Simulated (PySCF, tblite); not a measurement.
# C6H11NO: Lewis adducts, NMR shifts, part 4 of 4

tblite 0.8.0 and PySCF 2.14.0. Atoms count from 0. Earlier steps stand in the parts before.

## (25) NMR shifts (C₆H₁₂NO−, C/C=C(\[O-])NC(C)C): GIAO PBE0/pcSseg-1

The job: settings as JSON, then the geometry in Å.

```
{"job": {"kind": "nmr", "xc": "PBE0", "basis": "pcSseg-1", "pop": false}, "charge": -1, "multiplicity": 1}
C      3.584144    -0.279246     0.833604
C      2.232167    -0.695108     0.353209
C      1.277571     0.241634    -0.028542
O      1.352346     1.498664     0.050435
N      0.056910    -0.287791    -0.599159
C     -1.154874     0.432386    -0.287595
C     -2.263915     0.058325    -1.262830
C     -1.600163     0.255946     1.166998
H      3.606099     0.822158     0.890819
H      4.422861    -0.584153     0.167871
H      2.018058    -1.762125     0.209186
H     -0.026882    -1.283102    -0.407943
H     -0.889894     1.494191    -0.425426
H     -1.940810     0.243455    -2.298708
H     -3.184933     0.635137    -1.070049
H     -2.521105    -1.013476    -1.178959
H     -2.465764     0.895566     1.414784
H     -0.767922     0.519140     1.837201
H     -1.884217    -0.793192     1.368210
H      3.845996    -0.661583     1.843922
```

With the program's defaults for keys left out, this is: GIAO PBE0/pcSseg-1 NMR shielding, non-relativistic, gas phase.

Output:

```text
coarse grid: 16104 points
cycle   1  E = -365.1101723807  dE =  8.468e-01  |g| = 9.573e-01  |ddm| = 3.841e+00
cycle   2  E = -363.7300337713  dE =  1.380e+00  |g| = 2.415e+00  |ddm| = 8.386e+00
cycle   3  E = -365.2654530434  dE = -1.535e+00  |g| = 4.741e-01  |ddm| = 8.171e+00
cycle   4  E = -365.3167609528  dE = -5.131e-02  |g| = 1.542e-01  |ddm| = 6.113e-01
cycle   5  E = -365.3219521824  dE = -5.191e-03  |g| = 5.338e-02  |ddm| = 2.240e-01
cycle   6  E = -365.3225946852  dE = -6.425e-04  |g| = 1.917e-02  |ddm| = 7.086e-02
cycle   7  E = -365.3226807796  dE = -8.609e-05  |g| = 4.767e-03  |ddm| = 2.231e-02
cycle   8  E = -365.3226851646  dE = -4.385e-06  |g| = 1.309e-03  |ddm| = 5.159e-03
final grid: 153912 points
cycle   9  E = -365.3793660376  dE = -3.469e-05  |g| = 1.150e-02  |ddm| = 3.664e-02
cycle  10  E = -365.3793208772  dE =  4.516e-05  |g| = 1.889e-02  |ddm| = 2.674e-02
cycle  11  E = -365.3793936890  dE = -7.281e-05  |g| = 2.983e-03  |ddm| = 1.917e-02
cycle  12  E = -365.3793956094  dE = -1.920e-06  |g| = 1.717e-04  |ddm| = 3.089e-03
cycle  13  E = -365.3793956138  dE = -4.404e-09  |g| = 1.066e-04  |ddm| = 3.099e-04
cycle  14  E = -365.3793956164  dE = -2.625e-09  |g| = 2.157e-05  |ddm| = 1.292e-04
cycle  15  E = -365.3793956165  dE = -1.081e-10  |g| = 7.614e-06  |ddm| = 3.178e-05
converged SCF energy = -365.3793956165

GIAO shielding tensors (ppm)
atom      isotropic    diamagn.    paramagn.     s11        s22        s33       span
  0 C      169.353     242.018     -72.665    147.811    173.558    186.689     38.879
  1 C      137.152     259.008    -121.856     85.986    139.171    186.298    100.311
  2 C       17.082     244.401    -227.319    -84.559     48.288     87.517    172.075
  3 O       87.202     404.988    -317.786    -88.022    -15.949    365.576    453.598
  4 N      144.632     326.227    -181.594    102.717    115.278    215.902    113.185
  5 C      143.818     242.880     -99.061    122.605    146.563    162.287     39.683
  6 C      156.911     247.122     -90.211    137.764    148.086    184.882     47.118
  7 C      160.211     249.435     -89.224    140.742    155.739    184.152     43.410
  8 H       28.551      28.964      -0.413     24.576     29.197     31.880      7.304
  9 H       29.865      26.796       3.068     23.838     28.103     37.652     13.813
 10 H       29.582      36.371      -6.789     24.965     29.225     34.557      9.592
 11 H       30.368      38.592      -8.225     24.164     31.938     35.001     10.837
 12 H       26.998      32.466      -5.468     22.847     27.185     30.963      8.115
 13 H       30.173      30.077       0.096     26.542     27.741     36.236      9.695
 14 H       30.608      29.714       0.894     26.595     28.279     36.951     10.356
 15 H       30.829      30.985      -0.156     27.687     29.350     35.451      7.763
 16 H       30.898      30.906      -0.008     27.032     28.117     37.544     10.511
 17 H       29.281      31.526      -2.244     24.415     29.629     33.800      9.385
 18 H       31.482      32.111      -0.629     28.697     29.717     36.033      7.336
 19 H       29.949      27.889       2.060     24.193     28.395     37.258     13.065
```

Run time: 22 s. Hardware: 1 thread of Arm Neoverse V2, shared host; peak memory 1.1 GiB.

No reference compound was run at this level, so shieldings alone are listed. Atoms listed in one row are averaged.

| atoms | environment | σ (ppm) |
| --- | --- | --- |
| C2 | carbon bonded to C, N, O | 17.1 |
| C1 | carbon bonded to 2 C, H | 137.2 |
| C5 | carbon bonded to 2 C, N, H | 143.8 |
| C6, C7 | carbon bonded to C, 3 H | 158.6 |
| C0 | carbon bonded to C, 3 H | 169.4 |
| H12 | hydrogen on a carbon bonded to 2 C, N | 27.00 |
| H8, H9, H19 | hydrogen on a carbon bonded to C | 29.45 |
| H10 | hydrogen on a carbon bonded to 2 C | 29.58 |
| H11 | hydrogen on a nitrogen bonded to 2 C | 30.37 |
| H13, H14, H15, H16, H17, H18 | hydrogen on a carbon bonded to C | 30.55 |
| O3 | oxygen bonded to C | 87.2 |
| N4 | nitrogen bonded to 2 C, H | 144.6 |

## (26) NMR shifts (C₆H₁₁FNO−): GIAO PBE0/pcSseg-1

The job: settings as JSON, then the geometry in Å.

```
{"job": {"kind": "nmr", "xc": "PBE0", "basis": "pcSseg-1", "pop": false}, "charge": -1, "multiplicity": 1}
C      3.614035    -0.225627    -0.504767
C      2.316128    -0.643662    -0.030541
C      1.265460     0.277816     0.149496
O      1.294774     1.512300    -0.043142
N      0.044242    -0.272858     0.649859
C     -1.182815     0.429239     0.367224
C     -1.647382     0.252246    -1.080589
C     -2.266833     0.028572     1.359678
H      3.751644     0.858543    -0.373634
H      4.460299    -0.781925    -0.063247
H      2.136818    -1.703442     0.185397
H     -0.013349    -1.276646     0.508267
H     -0.935884     1.494474     0.507120
H     -0.840441     0.553260    -1.764756
H     -2.539510     0.863458    -1.302723
H     -1.899181    -0.803602    -1.286744
H     -3.199505     0.591535     1.186411
H     -1.930533     0.212357     2.391444
H     -2.508207    -1.046175     1.271655
F      3.855570    -0.433979    -1.951104
```

Level: GIAO PBE0/pcSseg-1 NMR shielding, non-relativistic, gas phase.

Output:

```text
coarse grid: 16576 points
cycle   1  E = -464.2479524311  dE =  9.817e-01  |g| = 1.029e+00  |ddm| = 3.847e+00
cycle   2  E = -463.7482014049  dE =  4.998e-01  |g| = 1.888e+00  |ddm| = 3.612e+00
cycle   3  E = -464.4366352306  dE = -6.884e-01  |g| = 3.738e-01  |ddm| = 2.991e+00
cycle   4  E = -464.4660703923  dE = -2.944e-02  |g| = 7.781e-02  |ddm| = 4.186e-01
cycle   5  E = -464.4670531318  dE = -9.827e-04  |g| = 2.514e-02  |ddm| = 6.982e-02
cycle   6  E = -464.4671747439  dE = -1.216e-04  |g| = 8.229e-03  |ddm| = 2.815e-02
cycle   7  E = -464.4671882502  dE = -1.351e-05  |g| = 1.858e-03  |ddm| = 9.404e-03
cycle   8  E = -464.4671889247  dE = -6.746e-07  |g| = 5.232e-04  |ddm| = 1.886e-03
final grid: 160144 points
cycle   9  E = -464.5362316639  dE = -4.496e-05  |g| = 1.150e-02  |ddm| = 4.065e-02
cycle  10  E = -464.5361883223  dE =  4.334e-05  |g| = 1.882e-02  |ddm| = 2.577e-02
cycle  11  E = -464.5362592952  dE = -7.097e-05  |g| = 2.894e-03  |ddm| = 1.793e-02
cycle  12  E = -464.5362610303  dE = -1.735e-06  |g| = 2.652e-04  |ddm| = 2.916e-03
cycle  13  E = -464.5362610391  dE = -8.739e-09  |g| = 1.606e-04  |ddm| = 3.387e-04
cycle  14  E = -464.5362610432  dE = -4.143e-09  |g| = 2.594e-05  |ddm| = 1.292e-04
cycle  15  E = -464.5362610433  dE = -9.140e-11  |g| = 1.160e-05  |ddm| = 3.405e-05
converged SCF energy = -464.5362610433

GIAO shielding tensors (ppm)
atom      isotropic    diamagn.    paramagn.     s11        s22        s33       span
  0 C       96.583     235.798    -139.215     33.940     90.265    165.542    131.602
  1 C      125.230     258.667    -133.436     66.115    137.914    171.662    105.547
  2 C       12.711     244.951    -232.241    -85.169     33.727     89.574    174.742
  3 O       57.904     404.951    -347.047   -142.883    -56.554    373.149    516.032
  4 N      141.913     327.852    -185.939    100.464    109.461    215.815    115.351
  5 C      144.674     242.411     -97.737    122.418    149.239    162.366     39.949
  6 C      159.512     249.227     -89.715    140.683    153.399    184.455     43.772
  7 C      157.497     246.823     -89.326    138.234    149.325    184.931     46.697
  8 H       25.601      27.888      -2.286     20.809     27.295     28.700      7.892
  9 H       26.629      26.144       0.486     19.997     28.751     31.140     11.142
 10 H       28.610      35.058      -6.448     25.048     27.977     32.806      7.759
 11 H       29.748      38.608      -8.860     23.579     31.277     34.387     10.808
 12 H       27.005      32.379      -5.375     22.967     27.198     30.849      7.882
 13 H       29.327      31.508      -2.181     24.636     29.385     33.961      9.325
 14 H       30.810      30.849      -0.039     26.817     28.065     37.548     10.731
 15 H       31.295      31.999      -0.704     28.621     29.501     35.763      7.142
 16 H       30.563      29.456       1.107     26.483     28.260     36.944     10.461
 17 H       30.174      29.829       0.345     26.475     27.718     36.329      9.854
 18 H       30.735      30.748      -0.013     27.610     29.245     35.351      7.741
 19 F      327.056     476.471    -149.414    213.834    328.836    438.499    224.665
```

Wall time 25 s (1 thread of Arm Neoverse V2, shared host); peak memory 1.1 GiB.

No reference compound was run at this level, so shieldings alone are listed. Atoms listed in one row are averaged.

| atoms | environment | σ (ppm) |
| --- | --- | --- |
| C2 | carbon bonded to C, N, O | 12.7 |
| C0 | carbon bonded to C, F, 2 H | 96.6 |
| C1 | carbon bonded to 2 C, H | 125.2 |
| C5 | carbon bonded to 2 C, N, H | 144.7 |
| C6, C7 | carbon bonded to C, 3 H | 158.5 |
| H8, H9 | hydrogen on a carbon bonded to C, F | 26.12 |
| H12 | hydrogen on a carbon bonded to 2 C, N | 27.00 |
| H10 | hydrogen on a carbon bonded to 2 C | 28.61 |
| H11 | hydrogen on a nitrogen bonded to 2 C | 29.75 |
| H13, H14, H15, H16, H17, H18 | hydrogen on a carbon bonded to C | 30.48 |
| O3 | oxygen bonded to C | 57.9 |
| N4 | nitrogen bonded to 2 C, H | 141.9 |
| F19 | fluorine bonded to C | 327.1 |

## (27) Spectra of the species

The job: settings as JSON, then the geometry in Å.

```
{"job": {"kind": "la", "atoms": [0, 2], "partners": ["H-", "F-"], "geom": {"xc": "PBE0", "basis": "ma-def2-SVP", "d3": "d3bj", "grid": 1}, "level": {"xc": "wB97X", "basis": "ma-def2-SVP", "d3": "d3bj", "solvents": ["dichloromethane"]}, "spectra": true}, "charge": 0, "multiplicity": 1}
C      3.670923    -0.204569     0.159051
C      2.416136    -0.655923     0.123882
C      1.262444     0.292086     0.111187
O      1.405267     1.503672     0.138149
N      0.043272    -0.312107     0.065302
C     -1.209113     0.417602     0.041019
C     -1.981429     0.121931    -1.238893
C     -2.028545     0.130929     1.293648
H      3.854992     0.873597     0.180207
H      4.526847    -0.882979     0.167220
H      2.205809    -1.730997     0.101783
H      0.008449    -1.323920     0.047162
H     -0.911483     1.477247     0.043721
H     -1.378372     0.367662    -2.125136
H     -2.909381     0.711988    -1.279246
H     -2.262185    -0.943295    -1.297549
H     -2.957414     0.721024     1.295276
H     -1.458618     0.383444     2.199638
H     -2.310538    -0.934043     1.349450
```

Output:

```text
nmr C=CC(=O)NC(C)C +0: GIAO PBE0/pcSseg-1 NMR shielding, non-relativistic, gas phase
nmr C/C=C(\[O-])NC(C)C -1: GIAO PBE0/pcSseg-1 NMR shielding, non-relativistic, gas phase
nmr CC(C)N/C([O-])=C/CF -1: GIAO PBE0/pcSseg-1 NMR shielding, non-relativistic, gas phase
```

Run time: 67 s. Hardware: 1 thread of Arm Neoverse V2, shared host; peak memory 1.1 GiB.

This step only lists the spectra that were run on the species above.

## (28) What came out

What follows sums up all 4 parts.

```
                                                              quantity                                                                                   value
                             strongest single infrared mode (GFN2-xTB)                                                                   1718 cm⁻¹, 372 km/mol
                                          zero-point energy (GFN2-xTB)                                                                          100.3 kcal/mol
                                  rotational constants (main isotopes)                                                                    4.63, 1.00, 0.99 GHz
           binding enthalpy (−ΔH), H- at C0 (wB97X-D3(BJ)/ma-def2-SVP)                                                                            207.9 kJ/mol
           binding enthalpy (−ΔH), H- at C2 (wB97X-D3(BJ)/ma-def2-SVP)                                                                             94.6 kJ/mol
                 binding enthalpy (−ΔH), F- (wB97X-D3(BJ)/ma-def2-SVP)                                                                             79.0 kJ/mol
shieldings of C, H (PBE0/pcSseg-1, a mean where the table joins atoms)  C2 21.5, C0 46.4, C1 47.0, C5 145.6, C6 159.5, H8 24.4, H9 25.3, H10 25.5 ppm and more
```

**Reading.** No mode is imaginary among the 51: a minimum at this level. The strongest single mode, at 1718 cm⁻¹, moves mainly C2 and O3. Unscaled tight-binding wavenumbers are off by several per cent, some by more. Its intensities can rank the bands wrongly. Over 3 steps the energy fell by 0.051 eV; of the close pairs, C0–H8 changed most, 1.078 to 1.094 Å (PBE0/ma-def2-SVP). At wB97X-D3(BJ)/ma-def2-SVP the binding enthalpy (−ΔH) runs from 79.0 kJ/mol (F-) to 207.9 kJ/mol (H- at C0). At PBE0/pcSseg-1: Shielding is most anisotropic at O3 (span 700 ppm, paramagnetic term -435 ppm).
